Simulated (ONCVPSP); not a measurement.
# An ONCV potential for indium, from input to tests

Do these settings give a usable potential? It is generated, then checked for transferability, scattering, ghosts and hardness.

The numbers are computed with ONCVPSP 4.0.1 (LDA (Perdew-Zunger), scalar-relativistic, spin-unpolarised reference atom).

### Step 1. Starting point

Typed settings, in words:

```json
{
  "element": "indium (In, Z = 49)",
  "type": "optimised norm-conserving Vanderbilt (ONCV)",
  "frozen core": "[Kr]",
  "valence charge": "13",
  "reference configuration": "4d10 5s1 5p2",
  "partial waves": "5s: rc 2.25 bohr, ncon 4, nbas 7, qcut 2.9 1/bohr, 1 projector; 5p: rc 2.75 bohr, ncon 4, nbas 8, qcut 2.5 1/bohr, 2 projectors, debl 2.2 Ha; 4d: rc 1.65 bohr, ncon 3, nbas 8, qcut 10.8 1/bohr, 3 projectors, debl 0.7 Ha; f scattering state at 0.34 Ha: rc 2.75 bohr, ncon 4, nbas 7, qcut 3.9 1/bohr, 3 projectors, debl 2.5 Ha",
  "local potential": "polynomial inside 1.25 bohr (lpopt 5, dvloc0 1 Ha)",
  "core correction": "Teter function, fcfact 6, rcfact 1.1"
}
```

The nodes and maxima of the atom's own shells, from an earlier all-electron run, set the scale for the radii.

All-electron outer shells of the reference configuration (LDA (Perdew-Zunger), scalar-relativistic, ld1.x):

```tsv
shell	level (eV)	outermost node (bohr)	outermost maximum (bohr)
4s	-121.12	0.41	0.77
4p	-79.71	0.42	0.82
4d	-20.31	0.40	0.94
5s	-9.48	1.02	2.11
5p	-3.40	1.14	2.74
```

### Step 2. Generation

In.dat reads:

```
# ATOM AND REFERENCE CONFIGURATION
# atsym  z   nc   nv     iexc    psfile
  In 49.00    8    3        3      upf
#
#   n    l    f
    1    0    2.00
    2    0    2.00
    2    1    6.00
    3    0    2.00
    3    1    6.00
    3    2   10.00
    4    0    2.00
    4    1    6.00
    4    2   10.00
    5    0    1.00
    5    1    2.00
#
# PSEUDOPOTENTIAL AND OPTIMIZATION
# lmax
    3
#
#   l,   rc,      ep,       ncon, nbas, qcut
    0    2.25    0.00    4    7    2.90
    1    2.75    0.00    4    8    2.50
    2    1.65    0.00    3    8   10.80
    3    2.75    0.34    4    7    3.90
#
# LOCAL POTENTIAL
# lloc, lpopt,  rc(5),   dvloc0
    4    5    1.25    1.00
#
# VANDERBILT-KLEINMAN-BYLANDER PROJECTORs
# l, nproj, debl
    0    1    0.50
    1    2    2.20
    2    3    0.70
    3    3    2.50
#
# MODEL CORE CHARGE
# icmod, fcfact, rcfact
    3    6.00    1.10
#
# LOG DERIVATIVE ANALYSIS
# epsh1, epsh2, depsh
   -2.00    5.00    0.02
#
# OUTPUT GRID
# rlmax, drl
    6.00    0.01
#
# TEST CONFIGURATIONS
# ncnf
    4
# nvcnf
#   n    l    f
    3
    4    2   10.00
    5    0    2.00
    5    1    1.00
#
    3
    4    2   10.00
    5    0    2.00
    5    1    0.00
#
    3
    4    2   10.00
    5    0    1.00
    5    1    0.00
#
    3
    4    2    9.00
    5    0    0.00
    5    1    0.00
#
```

Launch:

```console
$ oncvpsp.x < In.dat > In.out
```

The output, In.out (without the consistency checks and plot data):

```text
ONCVPSP  (Optimized Norm-Conservinng Vanderbilt PSeudopotential)
scalar-relativistic version 4.0.1

#   n    l    f        energy (Ha)
    1    0    2.00    -1.0187952E+03
    2    0    2.00    -1.5262751E+02
    2    1    6.00    -1.3708317E+02
    3    0    2.00    -2.8992080E+01
    3    1    6.00    -2.3901347E+01
    3    2   10.00    -1.5973395E+01
    4    0    2.00    -4.4512502E+00
    4    1    6.00    -2.9291574E+00
    4    2   10.00    -7.4643421E-01
    5    0    1.00    -3.4849947E-01
    5    1    2.00    -1.2478750E-01

Reference configufation results
  iterations    25
  all-electron total energy (Ha)   -5.87622766D+03

Begin loop to  construct optimized pseudo wave functions
and semi-local pseudopoentials for all angular momenta

Calculating optimized projector #   1

 for l=   0

    Fraction of norm inside rc  0.423456
    Optimizing pswf for qcut=   2.90 a_B^-1,  ecut=   4.20 Ha
    Residual kinetic energy error=  3.90D-03 Ha

    Energy error per electron        Cutoff
         Ha          eV             Ha
         0.01000     0.27211        3.41
         0.00100     0.02721        9.45
         0.00010     0.00272       21.60
         0.00001     0.00027       25.70

   Wellstate for l =  1  n =  7
     eigenvalue =   2.0752
     asymptotic potential =   2.5752
     half-point radius =  4.4131

Calculating optimized projector #   1

 for l=   1

    Fraction of norm inside rc  0.341274
    Optimizing pswf for qcut=   2.50 a_B^-1,  ecut=   3.13 Ha
    Residual kinetic energy error=  8.78D-04 Ha

    Energy error per electron        Cutoff
         Ha          eV             Ha
         0.01000     0.27211        1.00
         0.00100     0.02721        2.67
         0.00010     0.00272       20.81
         0.00001     0.00027       26.67

Calculating optimized projector #   2

 for l=   1

    Fraction of norm inside rc  0.206424
    Optimizing pswf for qcut=   2.50 a_B^-1,  ecut=   3.13 Ha
    Residual kinetic energy error=  5.40D-02 Ha

    Energy error per electron        Cutoff
         Ha          eV             Ha
         0.01000     0.27211        5.75
         0.00100     0.02721       20.18
         0.00010     0.00272       33.30
         0.00001     0.00027       37.86

WARNING wellstate: negative energy specified for n= 5 l=  2
WARNING scattering state with energy  0.25000000
WARNING will be used for the first projector

   Wellstate for l =  2  n =  5
     eigenvalue =   0.2500
     asymptotic potential =   0.7500
     half-point radius =  5.8881

   Wellstate for l =  2  n =  6
     eigenvalue =   0.9500
     asymptotic potential =   1.4500
     half-point radius =  5.3762

Calculating optimized projector #   1

 for l=   2

    Fraction of norm inside rc  0.840482
    Optimizing pswf for qcut=  10.81 a_B^-1,  ecut=  58.41 Ha
    Residual kinetic energy error=  4.58D-09 Ha

    Energy error per electron        Cutoff
         Ha          eV             Ha
         0.01000     0.27211       28.54
         0.00100     0.02721       35.84
         0.00010     0.00272       41.71
         0.00001     0.00027       46.86

Calculating optimized projector #   2

 for l=   2

    Fraction of norm inside rc  0.042218
    Optimizing pswf for qcut=  10.81 a_B^-1,  ecut=  58.41 Ha
    Residual kinetic energy error=  1.01D-09 Ha

    Energy error per electron        Cutoff
         Ha          eV             Ha
         0.01000     0.27211       20.83
         0.00100     0.02721       29.37
         0.00010     0.00272       36.87
         0.00001     0.00027       42.87

Calculating optimized projector #   3

 for l=   2

    Fraction of norm inside rc  0.051577
    Optimizing pswf for qcut=  10.81 a_B^-1,  ecut=  58.41 Ha
    Residual kinetic energy error=  3.05D-09 Ha

    Energy error per electron        Cutoff
         Ha          eV             Ha
         0.01000     0.27211       23.04
         0.00100     0.02721       31.60
         0.00010     0.00272       38.79
         0.00001     0.00027       44.88

   Wellstate for l =  3  n =  4
     eigenvalue =   0.3400
     asymptotic potential =   0.8400
     half-point radius =  7.0683

   Wellstate for l =  3  n =  7
     eigenvalue =   2.8400
     asymptotic potential =   3.3400
     half-point radius =  5.0130

   Wellstate for l =  3  n =  8
     eigenvalue =   5.3400
     asymptotic potential =   5.8400
     half-point radius =  4.3427

Calculating optimized projector #   1

 for l=   3

    Fraction of norm inside rc  0.072072
    Optimizing pswf for qcut=   3.90 a_B^-1,  ecut=   7.60 Ha
    Residual kinetic energy error=  2.27D-04 Ha

    Energy error per electron        Cutoff
         Ha          eV             Ha
         0.01000     0.27211        2.80
         0.00100     0.02721        5.92
         0.00010     0.00272       10.65
         0.00001     0.00027       24.42

Calculating optimized projector #   2

 for l=   3

    Fraction of norm inside rc  0.268291
    Optimizing pswf for qcut=   3.90 a_B^-1,  ecut=   7.60 Ha
    Residual kinetic energy error=  4.87D-01 Ha

    Energy error per electron        Cutoff
         Ha          eV             Ha
         0.01000     0.27211       30.68
         0.00100     0.02721       35.73
         0.00010     0.00272       45.98
         0.00001     0.00027       67.13

Calculating optimized projector #   3

 for l=   3

    Fraction of norm inside rc  0.229521
    Optimizing pswf for qcut=   3.90 a_B^-1,  ecut=   7.60 Ha
    Residual kinetic energy error=  2.20D+00 Ha

    Energy error per electron        Cutoff
         Ha          eV             Ha
         0.01000     0.27211       25.45
         0.00100     0.02721       40.33
         0.00010     0.00272       44.85
         0.00001     0.00027       48.25

Construct Vanderbilt / Kleinmman-Bylander projectors

B matrix Hermiticity error, ll=   1
   1   2   -8.8142E-05

  Orthonormal projector coefficients  5.5327E+00  7.7429E-01

B matrix Hermiticity error, ll=   2
   1   2    8.5269E-05
   1   3   -1.6688E-04
   2   3    2.0502E-05

  Orthonormal projector coefficients -1.9053E+00 -7.2068E-01 -8.5171E-02

B matrix Hermiticity error, ll=   3
   1   2   -4.7546E-06
   1   3   -2.1794E-05
   2   3    1.2352E-04

  Orthonormal projector coefficients  9.8436E+00 -5.4976E+00 -2.4980E+00

Model core correction analysis
  based on d2Exc/dn_idn_j

d2excae - all-electron derivatives

   -2.048949D-02   -7.177455D-03   -3.363769D-03
   -7.176803D-03   -2.446358D-02   -1.978721D-02
   -3.363509D-03   -1.978583D-02   -2.285567D-02

d2excps - pseudofunction derivatives with no core correction

   -3.374384D-02   -8.757680D-03   -4.032645D-03
   -8.756550D-03   -2.539918D-02   -2.011522D-02
   -4.032249D-03   -2.011396D-02   -2.291694D-02

rms 2nd derivative error    4.505050E-03

rmatch, rhocmatch    0.9465   11.5342

Teter function model core charge with specified parameters

d2excps - pseudofunction derivatives with core correction

   -2.708239D-02   -8.491771D-03   -3.929446D-03
   -8.490903D-03   -2.537806D-02   -2.010687D-02
   -3.929146D-03   -2.010561D-02   -2.291357D-02

rms 2nd derivative error    2.323898E-03

Pseudoatom total energy  -56.749353

Diagnostic tests using Vanderbilt-Kleinman-Bylander pseudopotentials
  1 or more projectors used as specified by nproj input data

   l    rcore       rmatch      e in        delta e   norm test  slope test

   0   2.2533065   2.3217217  -0.3484995  -0.0000013   0.9999996   1.0000122

   1   2.7615417   2.8453881  -0.1247875  -0.0000001   1.0000088   1.0000259
   1   2.7615417   2.8453881   2.0752125   0.0000256   0.9999970   0.9999970

   2   1.6509171   1.7010425  -0.7464342  -0.0000130   1.0001468   1.0001534
   2   1.6509171   1.7010425   0.2500000  -0.0000094   1.0002896   1.0002896
   2   1.6509171   1.7010425   0.9500000  -0.0000063   1.0003226   1.0003226

   3   2.7615417   2.8453881   0.3400000   0.0000039   0.9999948   0.9999948
   3   2.7615417   2.8453881   2.8400000   0.0000105   1.0000470   1.0000470
   3   2.7615417   2.8453881   5.3400000   0.0000892   1.0000128   1.0000128

 Testing for bound ghosts
   n   l    E NL Schr. Eq   E Basis Diag.   E Cutoff

       0                       -4.670860     24.67  WARNING - GHOST(-)
   1   0       -0.348501       -0.346893     24.67

   2   1       -0.124788       -0.121395     39.47

   3   2       -0.746447       -0.746261    162.92

 Testing for highly-localized positive-energy ghosts
       l    <radius>/rc     E Basis Diag.   E Cutoff

       1        0.259823        1.666374     39.47  WARNING - GHOST(+)

       3        0.506793       22.943330     50.50  WARNING - GHOST(+)

Test configuration 0

   n   l     f        eae           eps        diff
   1   0  2.0000-1018.79521950
   2   0  2.0000 -152.62751096
   2   1  6.0000 -137.08317075
   3   0  2.0000  -28.99208003
   3   1  6.0000  -23.90134660
   3   2 10.0000  -15.97339508
   4   0  2.0000   -4.45125016
   4   1  6.0000   -2.92915743
   4   2 10.0000   -0.74643421   -0.74644722   -1.30D-05
   5   0  1.0000   -0.34849947   -0.34850080   -1.32D-06
   5   1  2.0000   -0.12478750   -0.12478763   -1.28D-07

    Total energies and differences
      AE_ref= -5.87622766D+03  AE_tst= -5.87622766D+03  dif=  0.00D+00
      PS_ref= -5.67493533D+01  PS_tst= -5.67493533D+01  dif=  1.42D-14
      PSP excitation error= -1.42D-14

Test configuration 1

   n   l     f        eae           eps        diff
   1   0  2.0000-1018.73400488
   2   0  2.0000 -152.56766628
   2   1  6.0000 -137.02337375
   3   0  2.0000  -28.93145366
   3   1  6.0000  -23.84075009
   3   2 10.0000  -15.91294082
   4   0  2.0000   -4.39013242
   4   1  6.0000   -2.86812653
   4   2 10.0000   -0.68762377   -0.68862163   -9.98D-04
   5   0  2.0000   -0.31187459   -0.31214856   -2.74D-04
   5   1  1.0000   -0.09933377   -0.09933653   -2.75D-06

    Total energies and differences
      AE_ref= -5.87622766D+03  AE_tst= -5.87644588D+03  dif= -2.18D-01
      PS_ref= -5.67493533D+01  PS_tst= -5.69677338D+01  dif= -2.18D-01
      PSP excitation error=  1.64D-04

Test configuration 2

   n   l     f        eae           eps        diff
   1   0  2.0000-1019.01354268
   2   0  2.0000 -152.84560382
   2   1  6.0000 -137.30151117
   3   0  2.0000  -29.20926530
   3   1  6.0000  -24.11857741
   3   2 10.0000  -16.19068006
   4   0  2.0000   -4.66806934
   4   1  6.0000   -3.14616849
   4   2 10.0000   -0.96475373   -0.96508333   -3.30D-04
   5   0  2.0000   -0.56255702   -0.56295196   -3.95D-04

    Total energies and differences
      AE_ref= -5.87622766D+03  AE_tst= -5.87624028D+03  dif= -1.26D-02
      PS_ref= -5.67493533D+01  PS_tst= -5.67620565D+01  dif= -1.27D-02
      PSP excitation error=  7.97D-05

Test configuration 3

   n   l     f        eae           eps        diff
   1   0  2.0000-1019.40910127
   2   0  2.0000 -153.23644526
   2   1  6.0000 -137.69264649
   3   0  2.0000  -29.60060977
   3   1  6.0000  -24.50990945
   3   2 10.0000  -16.58170654
   4   0  2.0000   -5.05926656
   4   1  6.0000   -3.53717260
   4   2 10.0000   -1.35073203   -1.34888027    1.85D-03
   5   0  1.0000   -0.88666520   -0.88695730   -2.92D-04

    Total energies and differences
      AE_ref= -5.87622766D+03  AE_tst= -5.87551776D+03  dif=  7.10D-01
      PS_ref= -5.67493533D+01  PS_tst= -5.60390604D+01  dif=  7.10D-01
      PSP excitation error= -3.93D-04

Test configuration 4

psatom: WARNING lschvkbb convergence error n,l,iter=   2   1   4
ea(ii),et,emin,emax -1.357668E-01 -1.493434E-01 -1.493434E-01 -1.493434E-01
run_config: WARNING for fully non-local PS atom, stg. 1
 WARNING no output for configuration 5
```

Wall time 12 s (1 thread, shared host).

The projector energies used in the d channel were -0.746, 0.250, 0.950 Ha; the program set a typed value aside.

Partial waves on a coarse radial grid (AE all-electron, PS pseudo):

| r (bohr) | 5s AE | 5s PS |
| --- | --- | --- |
| 0.138 | -0.0333 | 0.0103 |
| 0.275 | 0.2131 | 0.0262 |
| 0.413 | -0.0264 | 0.0513 |
| 0.550 | -0.2713 | 0.0861 |
| 0.688 | -0.3339 | 0.1297 |
| 0.825 | -0.2449 | 0.1803 |
| 0.963 | -0.0792 | 0.2387 |
| 1.100 | 0.1038 | 0.3048 |
| 1.238 | 0.2746 | 0.3795 |
| 1.375 | 0.4166 | 0.4588 |
| 1.513 | 0.5281 | 0.5376 |
| 1.650 | 0.6086 | 0.6066 |
| 1.788 | 0.6628 | 0.6598 |
| 1.925 | 0.6942 | 0.6929 |
| 2.062 | 0.7075 | 0.7073 |
| 2.200 | 0.7066 | 0.7066 |
| 2.338 | 0.6944 | 0.6944 |
| 2.475 | 0.6742 | 0.6742 |
| 2.613 | 0.6479 | 0.6479 |
| 2.750 | 0.6177 | 0.6177 |
| 2.888 | 0.5846 | 0.5846 |
| 3.025 | 0.5503 | 0.5503 |
| 3.162 | 0.5156 | 0.5156 |
| 3.300 | 0.4807 | 0.4807 |
| 3.438 | 0.4465 | 0.4465 |
| 3.575 | 0.4136 | 0.4136 |

Densities times 4π (e/bohr³); a dash where the program caps the true core:

| r (bohr) | pseudo valence | true core | model core |
| --- | --- | --- | --- |
| 0.138 | 0.1646 | – | 65.46 |
| 0.413 | 6.619 | – | 41.75 |
| 0.688 | 14.92 | 28.63 | 16.28 |
| 0.963 | 11.05 | 10.76 | 3.454 |
| 1.238 | 5.159 | 2.941 | 0.2875 |
| 1.513 | 2.266 | 0.6948 | 0.001072 |
| 1.788 | 1.073 | 0.1563 | 0.001285 |
| 2.062 | 0.5717 | 0.03498 | 3.794e-06 |
| 2.338 | 0.3395 | 0.007773 | 5.776e-05 |
| 2.613 | 0.2173 | 0.001752 | 7.568e-08 |
| 2.888 | 0.1453 | 0.0003987 | 5.61e-06 |
| 3.162 | 0.1001 | 9.212e-05 | 0 |
| 3.438 | 0.07 | 2.126e-05 | 0 |

### Step 3. Transferability, from the output's test configurations

1 test gave no usable energy difference (4d9 5s0 5p0).

Excitation and ionisation energies from 4d10 5s1 5p2, with the error of the potential.

```tsv
valence configuration	charge	ΔE all-electron (eV)	error AE − PS (meV)
4d10 5s2 5p1	0	-5.938	+4.5
4d10 5s2 5p0	+1	-0.344	+2.2
4d10 5s1 5p0	+2	19.317	-11
```

### Step 4. Logarithmic derivatives

Taken from the files of the generation run. The phase is arctan(r·R′/R) of the radial function R, unwrapped, with energies in Ha. A pole is an energy at which the radial function vanishes at the test radius. The pseudo phase is shifted by a multiple of π to meet the all-electron one at the reference energy. Levels narrower than the energy grid can be missing from the poles. The last column is the largest difference on the grid between −0.5 and +0.5 Ha.

| channel | radius (bohr) | reference (Ha) | poles AE | poles PS | window around the reference with phases within 0.05 rad (Ha) | largest difference near zero (rad) |
| --- | --- | --- | --- | --- | --- | --- |
| s | 2.28 | -0.35 | 1.06 | 0.92, 3.79 | below 1.3 | 0.008 |
| p | 2.79 | -0.12 | 0.77, 4.48 | 0.76, 4.51 | below 1.6 | 0.002 |
| d | 1.67 | -0.75 | -0.10 | -0.10 | the whole range | 0.000 |
| f | 2.79 | 0.34 | 1.35, 3.33 | 1.34, 3.33 | the whole range | 0.000 |

Phases (rad) along the scan:

| E (Ha) | s AE | s PS | f AE | f PS |
| --- | --- | --- | --- | --- |
| -1.98 | 1.188 | 1.182 | 1.376 | 1.376 |
| -1.62 | 1.088 | 1.081 | 1.357 | 1.356 |
| -1.26 | 0.894 | 0.884 | 1.331 | 1.330 |
| -0.90 | 0.412 | 0.400 | 1.293 | 1.293 |
| -0.54 | -0.542 | -0.544 | 1.235 | 1.234 |
| -0.18 | -1.119 | -1.120 | 1.127 | 1.127 |
| 0.18 | -1.349 | -1.355 | 0.860 | 0.860 |
| 0.54 | -1.467 | -1.479 | -0.161 | -0.162 |
| 0.90 | -1.543 | -1.566 | -1.209 | -1.211 |
| 1.26 | -1.602 | -1.647 | -1.519 | -1.522 |
| 1.62 | -1.657 | -1.758 | -1.752 | -1.757 |
| 1.98 | -1.716 | -2.041 | -2.745 | -2.779 |
| 2.34 | -1.794 | -3.684 | -4.366 | -4.368 |
| 2.70 | -1.922 | -4.433 | -4.577 | -4.577 |
| 3.06 | -2.207 | -4.588 | -4.665 | -4.665 |
| 3.42 | -3.049 | -4.662 | -4.727 | -4.727 |
| 3.78 | -4.004 | -4.712 | -4.790 | -4.790 |
| 4.14 | -4.334 | -4.754 | -4.885 | -4.885 |
| 4.50 | -4.469 | -4.798 | -5.147 | -5.146 |
| 4.86 | -4.543 | -4.852 | -6.839 | -6.837 |

### Step 5. Convergence and ghost test

Read off the output, the cutoffs (Ha) at which the residual kinetic energy of the hardest occupied pseudo-wave falls to 1 and 0.1 mHa per electron: 36 Ha and 42 Ha.

The program's own ghost test: GHOST(-) flagged for s at -127.1 eV; GHOST(+) flagged for p at 45.3 eV, f at 624.3 eV.

Cutoff (Ha) at which the first wave of each channel reaches a given error (Ha per electron):

| error | s | p | d | f |
| --- | --- | --- | --- | --- |
| 1.0e-02 | 3.4 | 1.0 | 28.5 | 2.8 |
| 3.2e-03 | 4.4 | 1.5 | 32.4 | 4.5 |
| 1.0e-03 | 9.4 | 2.7 | 35.8 | 5.9 |
| 3.2e-04 | 18.6 | 7.4 | 39.0 | 7.2 |
| 1.0e-04 | 21.6 | 20.8 | 41.7 | 10.6 |
| 3.2e-05 | 23.6 | 24.7 | 44.5 | 21.2 |
| 1.0e-05 | 25.7 | 26.7 | 46.9 | 24.4 |

### Step 6. What came out

```
                                                quantity                                        value
  cutoffs for 1 and 0.1 mHa per electron, occupied waves                              36 Ha and 42 Ha
                                            bound ghosts                              s at -127.10 eV
                                          GHOST(+) flags                      p at 45 eV, f at 624 eV
                            largest test error (AE − PS)  -11 meV, for 4d10 5s1 5p0 (1 test unsolved)
largest phase difference near zero energy, channels read                                    0.008 rad
 rms error of d²Exc/dn², without and with the model core                            4.51 and 2.32 mHa
                 projector energies reset by the program                   d: -0.746, 0.250, 0.950 Ha
```

What this shows: A bound ghost (s) makes it unfit for use: electrons can fall into a state that the atom doesn't have. Close by lies the frozen 4s level (-121.1 eV). The worst unpolarised test, 4d10 5s1 5p0, is off by 11 meV on 19.3 eV; by total energies transferability rates as good where solved. Atomic tests can pass in spite of a ghost, since they solve only for the levels asked. Of the tests 1 gave no usable energy difference, which is a warning in itself. It counts as hard, with 36 Ha needed at the looser tolerance. At the looser tolerance the 4d wave is the slowest; 5s needs 9 Ha. Near zero energy the phases of the channels with partial waves agree within 0.008 rad. The program also flags highly localised states, GHOST(+) (p, f). These are tests on the free atom; a crystal test is still owed.
